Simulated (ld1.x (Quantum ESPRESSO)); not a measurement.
# Pseudopotential generation for ruthenium: PAW, PBEsol, part 2 of 2

Task: generate the file, and judge it by its errors in other configurations, its logarithmic derivatives, its ghosts and its cutoff.

ld1.x (Quantum ESPRESSO) 7.5; PBEsol, scalar-relativistic. Step numbers count through all parts.

## Step 3: Testing the new file in other configurations

File Ru.test.in:

```
 &input
   title='Ru', zed=44., rel=1, dft='PBESOL', iswitch=2,
   config='[Kr] 4d7 5s1 5p0'
 /
 &test
   file_pseudo='Ru.UPF', nconf=8,
   configts(1)='4p6 4d7 5s1 5p0',
   configts(2)='4p6 4d7 5s0 5p0',
   configts(3)='4p6 4d6 5s0 5p0',
   configts(4)='4p6 4d5 5s0 5p0',
   configts(5)='4p6 4d7 5s0 5p1',
   configts(6)='4p6 4d6 5s2 5p0',
   configts(7)='4p6 4d4 5s0 5p0',
   configts(8)='4p5 4d7 5s1 5p0'
 /
```

Command:

```sh
$ ld1.x < Ru.test.in > Ru.test.out
```

Ru.test.out, the pseudopotential blocks:

```text
     ---------------------- Testing the pseudopotential ----------------------

     Ru
     scalar relativistic calculation

     atomic number is 44.00   valence charge is 14.00
     dft =SLA  PW   PSX  PSC   lsd =0 sic =0 latt =0  beta=0.20 tr2=1.0E-14
     mesh =1233 r(mesh) = 101.06970 xmin = -7.00 dx = 0.01250

     n l     nl             e AE (Ry)        e PS (Ry)    De AE-PS (Ry)
     2 1     4P   1( 6.00)       -3.40883       -3.40883        0.00000
     3 2     4D   1( 7.00)       -0.38341       -0.38341        0.00000
     1 0     5S   1( 1.00)       -0.31370       -0.31368       -0.00002
     3 1     5P   1( 0.00)       -0.06357       -0.06356       -0.00001

     eps = 1.4E-15  iter =  8

     Etot =   -9056.870064 Ry,   -4528.435032 Ha, -123224.994752 eV
     Etotps =  -376.919089 Ry,    -188.459544 Ha,   -5128.245454 eV

     Ekin =     208.232420 Ry,     104.116210 Ha,    2833.146404 eV
     Encl =    -440.970298 Ry,    -220.485149 Ha,   -5999.706553 eV
     Ehrt =     117.871522 Ry,      58.935761 Ha,    1603.723760 eV
     Ecxc =    -262.052733 Ry,    -131.026366 Ha,   -3565.409065 eV

     ---------------------- End of pseudopotential test ----------------------

     ---------------------- Testing the pseudopotential ----------------------

     Ru
     [...]
     n l     nl             e AE (Ry)        e PS (Ry)    De AE-PS (Ry)
     2 1     4P   1( 6.00)       -3.95459       -3.96836        0.01377  !
     3 2     4D   1( 7.00)       -0.92212       -0.92623        0.00411
     1 0     5S   1( 0.00)       -0.76879       -0.77605        0.00726  !
     3 1     5P   1( 0.00)       -0.44196       -0.44363        0.00167

     eps = 1.4E-15  iter = 27

     Etot =   -9056.333607 Ry,   -4528.166804 Ha, -123217.695881 eV
     Etotps =  -376.379777 Ry,    -188.189888 Ha,   -5120.907739 eV
     dEtot_ae =       0.536457 Ry
     dEtot_ps =       0.539312 Ry,   Delta E=      -0.002855 Ry

     [...]
     ---------------------- End of pseudopotential test ----------------------

     ---------------------- Testing the pseudopotential ----------------------

     Ru
     [...]
     n l     nl             e AE (Ry)        e PS (Ry)    De AE-PS (Ry)
     2 1     4P   1( 6.00)       -4.87726       -4.90436        0.02710  !
     3 2     4D   1( 6.00)       -1.77344       -1.78227        0.00882  !
     1 0     5S   1( 0.00)       -1.39537       -1.41440        0.01903  !
     3 1     5P   1( 0.00)       -0.97839       -0.98424        0.00585  !

     eps = 6.8E-15  iter = 51

     Etot =   -9054.997085 Ry,   -4527.498543 Ha, -123199.511572 eV
     Etotps =  -375.036770 Ry,    -187.518385 Ha,   -5102.635205 eV
     dEtot_ae =       1.872979 Ry
     dEtot_ps =       1.882319 Ry,   Delta E=      -0.009339 Ry

     [...]
     ---------------------- End of pseudopotential test ----------------------

     ---------------------- Testing the pseudopotential ----------------------

     Ru
     [...]
     n l     nl             e AE (Ry)        e PS (Ry)    De AE-PS (Ry)
     2 1     4P   1( 6.00)       -5.92860       -5.96905        0.04045  !
     3 2     4D   1( 5.00)       -2.74396       -2.75771        0.01375  !
     1 0     5S   1( 0.00)       -2.10337       -2.13977        0.03640  !
     3 1     5P   1( 0.00)       -1.60530       -1.61763        0.01233  !

     eps = 5.0E-15  iter = 50

     Etot =   -9052.747344 Ry,   -4526.373672 Ha, -123168.902276 eV
     Etotps =  -372.775695 Ry,    -186.387847 Ha,   -5071.871707 eV
     dEtot_ae =       4.122721 Ry
     dEtot_ps =       4.143394 Ry,   Delta E=      -0.020673 Ry

     [...]
     ---------------------- End of pseudopotential test ----------------------

     ---------------------- Testing the pseudopotential ----------------------

     Ru
     [...]
     n l     nl             e AE (Ry)        e PS (Ry)    De AE-PS (Ry)
     2 1     4P   1( 6.00)       -3.52916       -3.53944        0.01029  !
     3 2     4D   1( 7.00)       -0.49827       -0.50056        0.00229
     1 0     5S   1( 0.00)       -0.39329       -0.39758        0.00429
     3 1     5P   1( 1.00)       -0.12630       -0.12653        0.00024

     eps = 1.6E-15  iter = 27

     Etot =   -9056.611397 Ry,   -4528.305699 Ha, -123221.475407 eV
     Etotps =  -376.658471 Ry,    -188.329235 Ha,   -5124.699568 eV
     dEtot_ae =       0.258667 Ry
     dEtot_ps =       0.260618 Ry,   Delta E=      -0.001951 Ry

     [...]
     ---------------------- End of pseudopotential test ----------------------

     ---------------------- Testing the pseudopotential ----------------------

     Ru
     [...]
     n l     nl             e AE (Ry)        e PS (Ry)    De AE-PS (Ry)
     2 1     4P   1( 6.00)       -3.64181       -3.63893       -0.00288
     3 2     4D   1( 6.00)       -0.56417       -0.56597        0.00181
     1 0     5S   1( 2.00)       -0.38422       -0.38154       -0.00268
     3 1     5P   1( 0.00)       -0.09814       -0.09890        0.00076

     eps = 8.6E-15  iter = 27

     Etot =   -9056.746930 Ry,   -4528.373465 Ha, -123223.319419 eV
     Etotps =  -376.794380 Ry,    -188.397190 Ha,   -5126.548711 eV
     dEtot_ae =       0.123135 Ry
     dEtot_ps =       0.124708 Ry,   Delta E=      -0.001574 Ry

     [...]
     ---------------------- End of pseudopotential test ----------------------
```

2 tests gave no usable energy difference (4p6 4d4 5s0 5p0; 4p5 4d7 5s1 5p0); the test run stopped with "negative rho".

Energies count from the reference configuration 4p6 4d7 5s1 5p0; the error is all-electron less pseudo.

| valence configuration | charge | ΔE all-electron (eV) | error AE − PS (meV) |
| --- | --- | --- | --- |
| 4p6 4d7 5s0 5p0 | +1 | 7.299 | -39 |
| 4p6 4d6 5s0 5p0 | +2 | 25.483 | -127 |
| 4p6 4d5 5s0 5p0 | +3 | 56.092 | -281 |
| 4p6 4d7 5s0 5p1 | 0 | 3.519 | -27 |
| 4p6 4d6 5s2 5p0 | 0 | 1.675 | -21 |

## Step 4: Scattering by logarithmic derivatives

Taken from the files of the generation run. The phase is arctan(r·u′/u) with u = r·R, unwrapped, with energies in Ry. A pole is an energy at which the radial function vanishes at the test radius. The pseudo phase is shifted by a multiple of π to meet the all-electron one at the reference energy. Levels narrower than the energy grid can be missing from the poles. Left out: p, d, where the overlap operator is not positive , so their phases aren't trusted. The last column is the largest difference on the grid between −1 and +1 Ry.

| channel | radius (bohr) | reference (Ry) | poles AE | poles PS | window around the reference with phases within 0.05 rad (Ry) | largest difference near zero (rad) |
| --- | --- | --- | --- | --- | --- | --- |
| s | 2.64 | -0.31 | 2.19 | 2.16 | below 3.8 | 0.000 |

Phases (rad) along the scan:

```csv
E (Ry),s AE,s PS
-5.00,1.393,1.386
-4.48,1.377,1.373
-3.96,1.359,1.357
-3.44,1.338,1.336
-2.92,1.310,1.309
-2.40,1.271,1.270
-1.88,1.210,1.210
-1.36,1.104,1.103
-0.84,0.867,0.867
-0.32,0.154,0.154
0.20,-0.893,-0.893
0.72,-1.285,-1.285
1.24,-1.439,-1.440
1.76,-1.523,-1.524
2.28,-1.579,-1.583
2.80,-1.625,-1.633
3.32,-1.667,-1.687
3.84,-1.713,-1.766
4.36,-1.770,-1.978
4.88,-1.856,-3.854
```

## Step 5: Plane-wave convergence, by spherical Bessel functions

This step uses the generator's waves and projectors in a separate script. Basis: spherical Bessel functions vanishing at 20 bohr, q² up to the cutoff; potential fixed at the reference.

No cutoffs are read. The overlap operator is not positive in p, d (lowest eigenvalue -52.340), so the test is not defined there. Ghost test: ghost state, bound below the all-electron valence or empty levels of the same l: s at -115.0 eV (p, d not tested).

## Step 6: Results

The summary covers parts 1 to 2.

```
                                                quantity                                             value
                                                 cutoffs                                    not determined
                                            bound ghosts                                   s at -115.04 eV
                            largest test error (AE − PS)  -281 meV, for 4p6 4d5 5s0 5p0 (2 tests unsolved)
largest phase difference near zero energy, channels read                                         0.000 rad
         lowest eigenvalue of the overlap (Bessel basis)                                       -52.340 (d)
```

What this shows: It has a bound ghost (s), a state that the atom doesn't have, and that rules the file out. The overlap operator is not positive definite in p, d, so a plane-wave run would break down once the basis is large enough. The worst unpolarised test, 4p6 4d5 5s0 5p0, is off by 281 meV on 56.1 eV; by total energies transferability rates as poor. That test lies far up in energy; among those under 40 eV, nearer to bonding, the largest error is 127 meV. The test run broke off, so later configurations gave nothing; the verdict rests on few tests. No cutoffs are read. Near zero energy the phases of the channels with partial waves that could be evaluated agree within 0.001 rad.

The calculation behind this took 2.7 s of wall time on one thread of Arm Neoverse V1. The machine was shared with other jobs.
